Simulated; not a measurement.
**ScNb3: a trial structure relaxed**

Aim: relax ScNb3 from this start, ReO3 type (Pm-3m, No. 221), and see where it ends.

Computed with an electronic-structure code (DFT PBE, scalar-relativistic, plane waves, PAW, unless a step's input says otherwise).

### Step 1. The system as given

Symmetry: Pm-3m, No. 221, cubic system. Conventional cell: a = 4.388 Å, b = 4.388 Å, c = 4.388 Å, α = 90.00°, β = 90.00°, γ = 90.00°. Sc (site symmetry m-3m) is surrounded by 6 Nb at 2.19 Å. Nb (site symmetry 4/mmm) is surrounded by 2 Sc at 2.19 Å.

Structure file:

```cif
data_structure
_symmetry_space_group_name_H-M 'P 1'
_symmetry_Int_Tables_number 1
_cell_length_a 4.3882
_cell_length_b 4.3882
_cell_length_c 4.3882
_cell_angle_alpha 90.000
_cell_angle_beta 90.000
_cell_angle_gamma 90.000
_cell_volume 84.50
loop_
_atom_site_label
_atom_site_type_symbol
_atom_site_fract_x
_atom_site_fract_y
_atom_site_fract_z
_atom_site_occupancy
Sc1 Sc 0.00000 0.00000 0.00000 1
Nb1 Nb 0.50000 0.00000 0.00000 1
Nb2 Nb 0.00000 0.50000 0.00000 1
Nb3 Nb 0.00000 0.00000 0.50000 1
```

This is candidate A: ReO3 type (Pm-3m, No. 221).

### Step 2. A first look at the start (candidate A)

input.yaml

```yaml
crystal:
  lattice:
    - [4.3882481582, 0.0, 0.0]
    - [0.0, 4.3882481582, 0.0]
    - [0.0, 0.0, 4.3882481582]
  atoms:
    - { symbol: Sc, position: [0.0, 0.0, 0.0] }
    - { symbol: Nb, position: [0.5, 0.0, 0.0] }
    - { symbol: Nb, position: [0.0, 0.5, 0.0] }
    - { symbol: Nb, position: [0.0, 0.0, 0.5] }
basis:
  ecutwfc: 420
kpoints:
  mp_grid: { grid: [4, 4, 4] }
hamiltonian:
  xc: pbe
scf:
  occupations: { method: gaussian, width: 0.1 }
  lower_state_search: "off"
output:
  forces: true
  stress: true
  eigenvalues: true
```

Started as:

```sh
> dft run input.yaml --threads 1 --pin off --max-ram 2560MiB --backend cpu --events-out ev --progress --plain --runs-dir out
```

Output, cut to the lines that bear on the results:

```text
[...]
SCF converged after 9 iterations
Free energy (F): -15779.957282 eV
[...]
E sigma→0 (E₀):  -15779.930064 eV
Entropy (-TS):   -0.054436 eV (-13.609 meV/atom)
Fermi energy:    13.210418 eV
[...]
--- Forces (eV/Å), atoms counted from 1 ---
  atom   1  Sc     0.00000000     0.00000000    -0.00000000
  atom   2  Nb     0.00000000    -0.00000000     0.00000000
  atom   3  Nb     0.00000000     0.00000000     0.00000000
  atom   4  Nb     0.00000000     0.00000000    -0.00000000
[...]
--- Stress (GPa, compression-positive) ---
       24.647817       0.000000       0.000000
        0.000000      24.647817       0.000000
        0.000000       0.000000      24.647817
  P = ⅓ Tr σ = 24.6478 GPa (246.478 kbar)
--- Band table (eV; the first three rows and the last of 10) ---
[...]
```

Run time: 1 s. Hardware: 1 thread of Intel Xeon 6975P-C (Granite Rapids), shared host; peak memory 0.38 GiB.

The probe gives pressure 24.6 GPa, largest force 0.00 eV/Å, gap on this mesh none (metal). Stress or forces are large, so a loose relaxation on a coarse mesh comes first.

### Step 3. A loose first relaxation (candidate A)

input.yaml: that of step 2 with these lines changed.

```diff
@@ -23 +23,6 @@
   eigenvalues: true
+relax:
+  adjacent_minimum: "off"
+  f_tol: 0.04
+  max_steps: 70
+  cell: { stress_tol: 0.4 }
```

Started as:

```sh
> dft run input.yaml --threads 1 --pin off --max-ram 2560MiB --backend cpu --events-out ev --progress --plain --runs-dir out
```

Output:

```text
Warning: RAYON_NUM_THREADS=1 ignored (pool sized by the plan → 1); use --threads N
Engine: dft, x86_64-unknown-linux-gnu
Pseudopotentials: kind: paw
Pseudopotential: Sc, paw, valence charge 11, recommended cutoff 420 eV (normal), Sc.paw
Pseudopotential: Nb, paw, valence charge 13, recommended cutoff 420 eV (normal), Nb.paw
Functional definition: PBE
  parameter kappa = 0.804
  parameter beta = 0.06672455060314922
  exchange = pbe_x(kappa = kappa, mu = beta*pi^2/3)
  correlation = pbe_c(beta = beta)
Crystal: 4 atoms, lattice volume = 84.503 Å³
Basis set: ecut = 420 eV, 1647 PW (Γ), exchange–correlation on 60×60×60 points (8 copies of the dense FFT grid, shifted against one another)
Bands: 30, of which v1, the nominal top of the filled ones, is band 25 counted from 1 (24 counted from 0)
Symmetry: 48 space group operations
Space group: Pm-3m (ITA 221), of the structure as read, at distance tolerance 4.4e-5 Å
k-points: 10 of 64
Non-local potential: Sc, projectors of the file, l = 0: 3, l = 1: 2, l = 2: 3, l = 3: 1
Non-local potential: Nb, projectors of the file, l = 0: 3, l = 1: 2, l = 2: 2, l = 3: 1
PAW form: soft (Blöchl's): semilocal exchange-correlation on the pseudo side does not see the compensation charge
PAW one-centre angular grid: Sc, 590 points (default); XC on 64 Gauss nodes
PAW one-centre angular grid: Nb, 590 points (default); XC on 64 Gauss nodes
Initial density: superposition of atomic densities (neutral atoms: chi_scale 0, normalization atom), corrected by the library's trained network
Initial wavefunctions: pseudopotential atomic-orbital guess
Functional: x = pbe(κ = 0.804, μ = 0.2195149727645171), c = pbe(β = 0.06672455060314922)
SCF iter   1: F=—  HF=-15780.078493 eV  |F-HF|=—  |Δ(HF+E_count)|=         —  Δρ=2.27e-2  dr2=8.58e-1  ethr=1.77e-3  ⟨swp⟩=5.5  Hψ=1191  notcnv=0
preconditioner: auto → Kerker (q_TF=auto, 2.500 Å⁻¹)  [metal: Δε(μ)=0.035 eV  Ē_g=2.842 eV  σ=0.100 eV  W_gap=0.19  n_scr=26 (ndim 8)  ℏωp=17.1 eV  f_vac=0.010  D(μ)=8.39/eV (n_scr^D=92)]
SCF iter   2: F=—  HF=-15779.969418 eV  |F-HF|=—  |Δ(HF+E_count)|=   1.09e-1  Δρ=1.00e-2  dr2=1.02e-1  ethr=1.72e-3  ⟨swp⟩=2.1  Hψ=464  notcnv=0  defer=1
SCF iter   3: F=—  HF=-15779.958948 eV  |F-HF|=—  |Δ(HF+E_count)|=   1.05e-2  Δρ=4.34e-3  dr2=1.26e-2  ethr=2.05e-4  ⟨swp⟩=2.0  Hψ=352  notcnv=0  defer=2
SCF iter   4: F=—  HF=-15779.957378 eV  |F-HF|=—  |Δ(HF+E_count)|=   1.57e-3  Δρ=7.63e-4  dr2=9.20e-4  ethr=2.51e-5  ⟨swp⟩=2.0  Hψ=337  notcnv=0  defer=2
SCF iter   5: F=—  HF=-15779.957291 eV  |F-HF|=—  |Δ(HF+E_count)|=   8.75e-5  Δρ=2.40e-4  dr2=5.52e-5  ethr=1.84e-6  ⟨swp⟩=2.1  Hψ=360  notcnv=0  defer=2
SCF iter   6: F=—  HF=-15779.957280 eV  |F-HF|=—  |Δ(HF+E_count)|=   1.03e-5  Δρ=8.03e-5  dr2=1.11e-5  ethr=1.10e-7  ⟨swp⟩=2.1  Hψ=439  notcnv=0  defer=2
SCF iter   7: F=—  HF=-15779.957281 eV  |F-HF|=—  |Δ(HF+E_count)|=   8.71e-7  Δρ=3.24e-5  dr2=1.75e-6  ethr=2.22e-8  ⟨swp⟩=2.2  Hψ=362  notcnv=0  defer=2
SCF iter   8: F=—  HF=-15779.957282 eV  |F-HF|=—  |Δ(HF+E_count)|=   8.71e-7  Δρ=1.12e-5  dr2=1.82e-7  ethr=3.50e-9  ⟨swp⟩=2.0  Hψ=361  notcnv=0  defer=2
SCF iter   9: F=-15779.957282 eV  HF=-15779.957282 eV  |F-HF|=1.06e-9  |Δ(HF+E_count)|=   1.65e-7  Δρ=2.63e-6  dr2=8.55e-9  ethr=2.00e-10  ⟨swp⟩=6.0  Hψ=1055  notcnv=0
SCF 1 converged in 9 iterations: F = -15779.957282 eV  dr2 = 8.55e-9
relax step   1: F+E_penalty+E_count = -15779.95728223 eV  Δ(F+E_penalty+E_count) = +0.000e0 eV  max|allowed force component| = 9.992e-30 eV/Å  Δτ_max = 0.0000 Å  P = +24.648 GPa  Ω = 84.503 Å³  (9 SCF iters, dr2 threshold 1.00e-7 eV, accepted)
Crystal: 4 atoms, lattice volume = 97.474 Å³
Basis set: ecut = 420 eV, 1935 PW (Γ), exchange–correlation on 60×60×60 points (8 copies of the dense FFT grid, shifted against one another)
Initial density: handed on by an earlier stage of this run
Initial wavefunctions: those handed on with the density
SCF iter   1: F=—  HF=-15781.773192 eV  |F-HF|=—  |Δ(HF+E_count)|=         —  Δρ=3.92e-2  dr2=3.58e0  ethr=3.10e-3  ⟨swp⟩=6.7  Hψ=1189  notcnv=0
preconditioner: auto → LDOS  [metal: Δε(μ)=0.017 eV  Ē_g=2.327 eV  σ=0.100 eV  W_gap=0.10  n_scr=26 (ndim 8)  ℏωp=16.0 eV  f_vac=0.039  D(μ)=18.05/eV (n_scr^D=304)  β→1.0]
SCF iter   2: F=—  HF=-15781.485197 eV  |F-HF|=—  |Δ(HF+E_count)|=   2.88e-1  Δρ=3.71e-2  dr2=8.31e-1  ethr=3.10e-3  ⟨swp⟩=2.5  Hψ=540  notcnv=0  defer=3
SCF iter   3: F=—  HF=-15781.400738 eV  |F-HF|=—  |Δ(HF+E_count)|=   8.45e-2  Δρ=1.95e-2  dr2=5.42e-1  ethr=1.66e-3  ⟨swp⟩=2.1  Hψ=330  notcnv=0  defer=3
SCF iter   4: F=—  HF=-15781.386526 eV  |F-HF|=—  |Δ(HF+E_count)|=   1.42e-2  Δρ=1.21e-2  dr2=1.79e-1  ethr=1.08e-3  ⟨swp⟩=1.3  Hψ=306  notcnv=0  defer=3
SCF iter   5: F=—  HF=-15781.354270 eV  |F-HF|=—  |Δ(HF+E_count)|=   3.23e-2  Δρ=3.69e-3  dr2=1.43e-2  ethr=3.58e-4  ⟨swp⟩=2.0  Hψ=422  notcnv=0  defer=3
SCF iter   6: F=—  HF=-15781.351955 eV  |F-HF|=—  |Δ(HF+E_count)|=   2.32e-3  Δρ=1.34e-3  dr2=1.81e-3  ethr=2.85e-5  ⟨swp⟩=2.0  Hψ=388  notcnv=0  defer=3
SCF iter   7: F=—  HF=-15781.351909 eV  |F-HF|=—  |Δ(HF+E_count)|=   4.65e-5  Δρ=4.24e-4  dr2=9.70e-5  ethr=3.62e-6  ⟨swp⟩=2.0  Hψ=425  notcnv=0  defer=3
SCF iter   8: F=—  HF=-15781.352120 eV  |F-HF|=—  |Δ(HF+E_count)|=   2.11e-4  Δρ=1.04e-4  dr2=7.70e-6  ethr=1.94e-7  ⟨swp⟩=2.0  Hψ=392  notcnv=0  defer=2
SCF iter   9: F=—  HF=-15781.352122 eV  |F-HF|=—  |Δ(HF+E_count)|=   2.09e-6  Δρ=3.57e-5  dr2=7.83e-7  ethr=1.54e-8  ⟨swp⟩=2.2  Hψ=418  notcnv=0  defer=2
SCF iter  10: F=-15781.352123 eV  HF=-15781.352123 eV  |F-HF|=6.91e-8  |Δ(HF+E_count)|=   8.25e-7  Δρ=1.18e-5  dr2=1.62e-7  ethr=8.00e-10  ⟨swp⟩=6.8  Hψ=1163  notcnv=0
the search or the solves at the SCF's close seem to have found levels that the self-consistency loop had missed (the run counts 1). By its estimate they hold under 1e-12 electrons; where the run keeps them, the occupations were computed again with them
SCF 2 converged in 10 iterations: F = -15781.352123 eV  dr2 = 1.62e-7
relax step   2: F+E_penalty+E_count = -15781.35212283 eV  Δ(F+E_penalty+E_count) = -1.395e0 eV  max|allowed force component| = 6.305e-30 eV/Å  Δτ_max = 0.0000 Å  P = +11.431 GPa  Ω = 97.474 Å³  energy of the carried Pulay correction = -2.262e-3 eV  (10 SCF iters, dr2 threshold 4.00e-7 eV, accepted)
Crystal: 4 atoms, lattice volume = 111.709 Å³
Basis set: ecut = 420 eV, 2109 PW (Γ), exchange–correlation on 60×60×60 points (8 copies of the dense FFT grid, shifted against one another)
SCF iter   1: F=—  HF=-15782.438083 eV  |F-HF|=—  |Δ(HF+E_count)|=         —  Δρ=3.85e-2  dr2=4.06e0  ethr=3.10e-3  ⟨swp⟩=5.7  Hψ=1114  notcnv=0
preconditioner: auto → LDOS  [metal: Δε(μ)=0.093 eV  Ē_g=1.985 eV  σ=0.100 eV  W_gap=0.48  n_scr=26 (ndim 8)  ℏωp=14.9 eV  f_vac=0.050  D(μ)=13.93/eV (n_scr^D=202)  β→1.0]
SCF iter   2: F=—  HF=-15782.053384 eV  |F-HF|=—  |Δ(HF+E_count)|=   3.85e-1  Δρ=3.55e-2  dr2=8.59e-1  ethr=3.10e-3  ⟨swp⟩=2.2  Hψ=526  notcnv=0  defer=3
SCF iter   3: F=—  HF=-15781.901106 eV  |F-HF|=—  |Δ(HF+E_count)|=   1.52e-1  Δρ=1.21e-2  dr2=1.05e-1  ethr=1.72e-3  ⟨swp⟩=2.5  Hψ=444  notcnv=0  defer=3
SCF iter   4: F=—  HF=-15781.911276 eV  |F-HF|=—  |Δ(HF+E_count)|=   1.02e-2  Δρ=3.29e-3  dr2=2.10e-2  ethr=2.09e-4  ⟨swp⟩=2.2  Hψ=396  notcnv=0  defer=3
SCF iter   5: F=—  HF=-15781.909535 eV  |F-HF|=—  |Δ(HF+E_count)|=   1.74e-3  Δρ=5.41e-4  dr2=3.72e-4  ethr=4.20e-5  ⟨swp⟩=2.1  Hψ=417  notcnv=0  defer=3
SCF iter   6: F=—  HF=-15781.909601 eV  |F-HF|=—  |Δ(HF+E_count)|=   6.54e-5  Δρ=1.59e-4  dr2=4.63e-5  ethr=7.45e-7  ⟨swp⟩=2.0  Hψ=470  notcnv=0  defer=2
SCF iter   7: F=—  HF=-15781.909614 eV  |F-HF|=—  |Δ(HF+E_count)|=   1.30e-5  Δρ=5.67e-5  dr2=4.64e-6  ethr=9.25e-8  ⟨swp⟩=2.0  Hψ=389  notcnv=0  defer=2
SCF iter   8: F=—  HF=-15781.909615 eV  |F-HF|=—  |Δ(HF+E_count)|=   1.45e-6  Δρ=1.96e-5  dr2=5.83e-7  ethr=9.28e-9  ⟨swp⟩=2.2  Hψ=451  notcnv=0  defer=2
SCF iter   9: F=-15781.909615 eV  HF=-15781.909615 eV  |F-HF|=8.64e-9  |Δ(HF+E_count)|=   2.62e-8  Δρ=4.13e-6  dr2=1.80e-8  ethr=8.00e-10  ⟨swp⟩=7.1  Hψ=1213  notcnv=0
SCF 3 converged in 9 iterations: F = -15781.909615 eV  dr2 = 1.80e-8
relax step   3: F+E_penalty+E_count = -15781.90961541 eV  Δ(F+E_penalty+E_count) = -5.575e-1 eV  max|allowed force component| = 2.866e-29 eV/Å  Δτ_max = 0.0000 Å  P = +1.683 GPa  Ω = 111.709 Å³  energy of the carried Pulay correction = -4.404e-3 eV  (9 SCF iters, dr2 threshold 4.00e-7 eV, accepted)
Crystal: 4 atoms, lattice volume = 114.594 Å³
Basis set: ecut = 420 eV, 2205 PW (Γ), exchange–correlation on 60×60×60 points (8 copies of the dense FFT grid, shifted against one another)
iter 1 solved again at ethr=3.13e-4 eV; its pass at ethr=3.10e-3 eV (dr2=1.57e-1 eV) is discarded
SCF iter   1: F=—  HF=-15781.944038 eV  |F-HF|=—  |Δ(HF+E_count)|=         —  Δρ=7.54e-3  dr2=1.57e-1  ethr=3.13e-4  ⟨swp⟩=1.0  Hψ=1438  notcnv=0
preconditioner: auto → LDOS  [metal: Δε(μ)=0.015 eV  Ē_g=1.979 eV  σ=0.100 eV  W_gap=0.08  n_scr=26 (ndim 8)  ℏωp=14.7 eV  f_vac=0.044  D(μ)=16.90/eV (n_scr^D=250)  β→1.0]
SCF iter   2: F=—  HF=-15781.932759 eV  |F-HF|=—  |Δ(HF+E_count)|=   1.13e-2  Δρ=6.77e-3  dr2=3.34e-2  ethr=3.13e-4  ⟨swp⟩=1.5  Hψ=309  notcnv=0
SCF iter   3: F=—  HF=-15781.926487 eV  |F-HF|=—  |Δ(HF+E_count)|=   6.27e-3  Δρ=2.68e-3  dr2=1.27e-2  ethr=6.68e-5  ⟨swp⟩=1.8  Hψ=372  notcnv=0
SCF iter   4: F=—  HF=-15781.925853 eV  |F-HF|=—  |Δ(HF+E_count)|=   6.34e-4  Δρ=1.28e-3  dr2=3.26e-3  ethr=2.53e-5  ⟨swp⟩=1.7  Hψ=329  notcnv=0
SCF iter   5: F=—  HF=-15781.925368 eV  |F-HF|=—  |Δ(HF+E_count)|=   4.84e-4  Δρ=1.72e-4  dr2=5.62e-5  ethr=6.53e-6  ⟨swp⟩=1.9  Hψ=369  notcnv=0
SCF iter   6: F=—  HF=-15781.925351 eV  |F-HF|=—  |Δ(HF+E_count)|=   1.72e-5  Δρ=4.07e-5  dr2=2.03e-6  ethr=1.12e-7  ⟨swp⟩=2.0  Hψ=402  notcnv=0
SCF iter   7: F=-15781.925351 eV  HF=-15781.925351 eV  |F-HF|=1.61e-7  |Δ(HF+E_count)|=   6.06e-7  Δρ=1.28e-5  dr2=2.71e-7  ethr=8.00e-10  ⟨swp⟩=6.5  Hψ=1229  notcnv=0
SCF 4 converged in 7 iterations: F = -15781.925351 eV  dr2 = 2.71e-7
relax step   4: F+E_penalty+E_count = -15781.92535131 eV  Δ(F+E_penalty+E_count) = -1.574e-2 eV  max|allowed force component| = 3.846e-30 eV/Å  Δτ_max = 0.0000 Å  P = +0.134 GPa  Ω = 114.594 Å³  energy of the carried Pulay correction = -4.802e-3 eV  (7 SCF iters, dr2 threshold 4.00e-7 eV, accepted)
Basis set: ecut = 420 eV, 2205 PW (Γ), exchange–correlation on 72×72×72 points (8 copies of the dense FFT grid, shifted against one another)
Initial wavefunctions: pseudopotential atomic-orbital guess (no wavefunctions were taken with the density)
iter 1 solved again at ethr=9.49e-8 eV; its pass at ethr=3.10e-3 eV (dr2=4.75e-5 eV) is discarded
SCF iter   1: F=—  HF=-15781.935439 eV  |F-HF|=—  |Δ(HF+E_count)|=         —  Δρ=3.56e-4  dr2=2.01e-5  ethr=9.49e-8  ⟨swp⟩=3.9  Hψ=2025  notcnv=0
preconditioner: auto → LDOS  [metal: Δε(μ)=0.032 eV  Ē_g=1.996 eV  σ=0.100 eV  W_gap=0.18  n_scr=26 (ndim 8)  ℏωp=14.7 eV  f_vac=0.042  D(μ)=15.20/eV (n_scr^D=250)  β→1.0]
SCF iter   2: F=—  HF=-15781.935538 eV  |F-HF|=—  |Δ(HF+E_count)|=   9.90e-5  Δρ=5.28e-5  dr2=2.91e-6  ethr=4.03e-8  ⟨swp⟩=2.2  Hψ=554  notcnv=0
SCF iter   3: F=—  HF=-15781.935535 eV  |F-HF|=—  |Δ(HF+E_count)|=   2.56e-6  Δρ=2.02e-5  dr2=2.66e-7  ethr=5.81e-9  ⟨swp⟩=2.6  Hψ=559  notcnv=0
SCF iter   4: F=—  HF=-15781.935535 eV  |F-HF|=—  |Δ(HF+E_count)|=   7.34e-9  Δρ=6.12e-6  dr2=7.19e-8  ethr=5.33e-10  ⟨swp⟩=2.8  Hψ=565  notcnv=0
SCF iter   5: F=—  HF=-15781.935535 eV  |F-HF|=—  |Δ(HF+E_count)|=   1.12e-8  Δρ=1.90e-6  dr2=1.12e-8  ethr=1.44e-10  ⟨swp⟩=2.5  Hψ=382  notcnv=0
SCF iter   6: F=-15781.935535 eV  HF=-15781.935535 eV  |F-HF|=2.95e-10  |Δ(HF+E_count)|=  3.89e-10  Δρ=4.60e-7  dr2=5.98e-10  ethr=5.12e-12  ⟨swp⟩=4.6  Hψ=988  notcnv=0
SCF 5 converged in 6 iterations: F = -15781.935535 eV  dr2 = 5.98e-10
relax step   5: F+E_penalty+E_count = -15781.93553508 eV  Δ(F+E_penalty+E_count) = -1.018e-2 eV  max|allowed force component| = 6.015e-30 eV/Å  Δτ_max = 0.0000 Å  P = +0.292 GPa  Ω = 114.594 Å³  stress off target by 2.92e-1 GPa  SCF on the basis re-selected at this cell (its energy is not comparable with the rows above)  (6 SCF iters)
basis re-selected at this cell: Δ(F+E_penalty+E_count) = -1.018e-2 eV, ΔP = +0.158 GPa vs the last step (what re-selecting the basis moved, of the pressure what is left beyond the Pulay correction that the steps carried, after the strain that the cell walked since its last selection, with what the two solves' SCF thresholds leave and, on support functions, any second-order correction that the steps lacked; it is no measure of the basis error at this ecutwfc). The dense FFT grid was sized anew with the basis: this SCF ran on 36×36×36 points, the steps before it on 30×30×30, so part of this shift can come from that change (see relax.cell in the input reference). This SCF's stress stands 2.92e-1 GPa from its target on what of the cell is left free (relax.cell.stress_tol is 4.00e-1 GPa) and its largest allowed force component is 6.02e-30 eV/Å (relax.f_tol is 4.00e-2 eV/Å): within both
SCF converged after 6 iterations
Free energy (F): -15781.935535 eV
Harris-Foulkes:  -15781.935535 eV  (|F-HF|=2.95e-10)
Internal energy: -15781.859573 eV  (E = F + TS)
E sigma→0 (E₀):  -15781.897554 eV
Entropy (-TS):   -0.075962 eV (-18.991 meV/atom)
Fermi energy:    8.934898 eV
--- Per-component energies (eV) ---
  E_band       = -711.388429
  E_kinetic    = 1443.712054
  E_local      = -5072.419414  (includes V_loc(G=0)·N_el)
  E_nonlocal   = 458.634492
  E_hartree    = 1831.741676
  E_xc         = -623.421430
  E_vxc        = -758.101814  (∫ρ·V_xc dr)
  E_paw        = -10181.354234  (= ΣΔE_a)
  E_vpaw       = -446.695458  (= ΣTr[D̂ρ^β])
  E_aug_tail   = 0.000034  (compensation charges beyond the density's cutoff)
  E_ewald      = -3638.752752
  E_smearing   = -0.075962  (= −TS)
  E_closure    = -0.000000  (closes the sum)
  Σ components = -15781.935535   (vs F -15781.935535, Δ=0.00e0)
--- Forces (eV/Å), atoms counted from 1 ---
  atom   1  Sc     0.00000000     0.00000000     0.00000000
  atom   2  Nb    -0.00000000     0.00000000    -0.00000000
  atom   3  Nb    -0.00000000     0.00000000     0.00000000
  atom   4  Nb     0.00000000     0.00000000    -0.00000000
  max |Σ_I F_I| component: 1.17e-29 eV/Å
--- Stress (GPa, compression-positive) ---
        0.292152       0.000000      -0.000000
        0.000000       0.292152      -0.000000
       -0.000000      -0.000000       0.292152
  P = ⅓ Tr σ = 0.2922 GPa (2.922 kbar)
--- Band table (eV; the first three rows and the last of 10) ---
  k-point 0: bands = ["-46.0450", "-45.9950", "-45.9950", "-37.8915", "-22.3926", "-22.3926", "-22.3926", "-22.1135", "-22.1135", "-22.1135", "-22.0531", "-22.0531", "-22.0531", "-16.4373", "-16.4373", "-16.4373", "4.9425", "6.2433", "6.2433", "6.2433", "7.5153", "7.5153", "7.7536", "8.1411", "8.1411", "10.1822", "10.1822", "10.1822", "11.5923", "11.7688"]
  k-point 1: bands = ["-46.0382", "-46.0001", "-45.9950", "-37.9022", "-22.3730", "-22.3730", "-22.2633", "-22.1192", "-22.1192", "-22.1145", "-22.0664", "-22.0664", "-22.0389", "-16.6702", "-16.4422", "-16.4422", "5.4059", "6.3094", "6.6498", "6.6498", "7.5304", "7.7156", "7.9531", "8.3454", "8.6849", "9.8228", "9.8228", "10.0013", "10.4044", "10.4044"]
  k-point 2: bands = ["-46.0284", "-46.0081", "-45.9950", "-37.9128", "-22.3504", "-22.3504", "-22.1577", "-22.1301", "-22.1301", "-22.1154", "-22.0777", "-22.0777", "-21.9900", "-16.9118", "-16.4471", "-16.4471", "6.1124", "6.3803", "7.2445", "7.3148", "7.3148", "7.8401", "8.0056", "8.8663", "8.9193", "8.9193", "9.2116", "9.8210", "10.1035", "10.1035"]
  k-point 9: bands = ["-46.0080", "-46.0080", "-46.0080", "-37.9559", "-22.2172", "-22.2172", "-22.2172", "-22.0548", "-22.0453", "-22.0453", "-22.0453", "-21.9566", "-21.9566", "-16.9390", "-16.9390", "-16.9390", "7.2300", "7.2300", "7.2300", "7.6244", "8.8748", "8.8748", "8.8748", "9.4385", "9.4385", "9.4385", "10.3287", "10.3287", "10.3287", "10.6847"]
--- Relaxed structure (4 steps of the walk, 4 accepted, 1 SCFs on fresh bases) ---
  F+E_penalty+E_count = -15781.93553508 eV   max|allowed force component| = 6.015e-30 eV/Å   (the final SCF, on the basis selected at the relaxed cell)
  cell:  # Å, volume = 114.5938 Å³
    - [4.857212058697238, 2.8888949165808534e-33, 7.703719777548942e-34]
    - [-7.061743129419865e-34, 4.857212058697239, 0.0]
    - [-1.7975346147614202e-33, 0.0, 4.857212058697239]
  atoms:
    - { symbol: Sc, position: [1.1143527721564225e-36, -1.142925919870466e-37, -1.1429259199001893e-37] }
    - { symbol: Nb, position: [0.5, 1.1429259200129637e-37, 1.142925919883495e-37] }
    - { symbol: Nb, position: [1.2286453640441489e-36, 0.5, 3.4287777599999384e-37] }
    - { symbol: Nb, position: [1.2286453639597644e-36, -2.1156769540545926e-47, 0.5] }
```

Wall time 6.2 s (1 thread of Intel Xeon 6975P-C (Granite Rapids), shared host); peak memory 0.44 GiB.

Relaxation path:

| step | E - E(step 1) (eV/cell) | largest force component (eV/Å) | pressure (GPa) | volume (Å³) |
| --- | --- | --- | --- | --- |
| 1 | 0.0000 | 0.0000 | 24.65 | 84.50 |
| 2 | -1.3948 | 0.0000 | 11.43 | 97.47 |
| 3 | -1.9523 | 0.0000 | 1.68 | 111.71 |
| 4 | -1.9681 | 0.0000 | 0.13 | 114.59 |
| 5 | -1.9783 | 0.0000 | 0.29 | 114.59 |

Step 1 is the start. Step 5 repeats the geometry before it on a plane-wave basis chosen anew for that cell, so its energy need not be comparable with the rows above.

|  | before | after | change |
| --- | --- | --- | --- |
| a (Å) | 4.388 | 4.857 | +10.7 % |
| b (Å) | 4.388 | 4.857 | +10.7 % |
| c (Å) | 4.388 | 4.857 | +10.7 % |
| volume (Å³/atom) | 21.13 | 28.65 | +35.6 % |
| shortest distance (Å) | 2.194 | 2.429 | +10.7 % |
| space group (0.01 Å) | Pm-3m | Pm-3m | same |

Forces and stress were held to the start's 48 operations: a distortion of lower symmetry was not tested.

(Continued in part 2 of 3.)
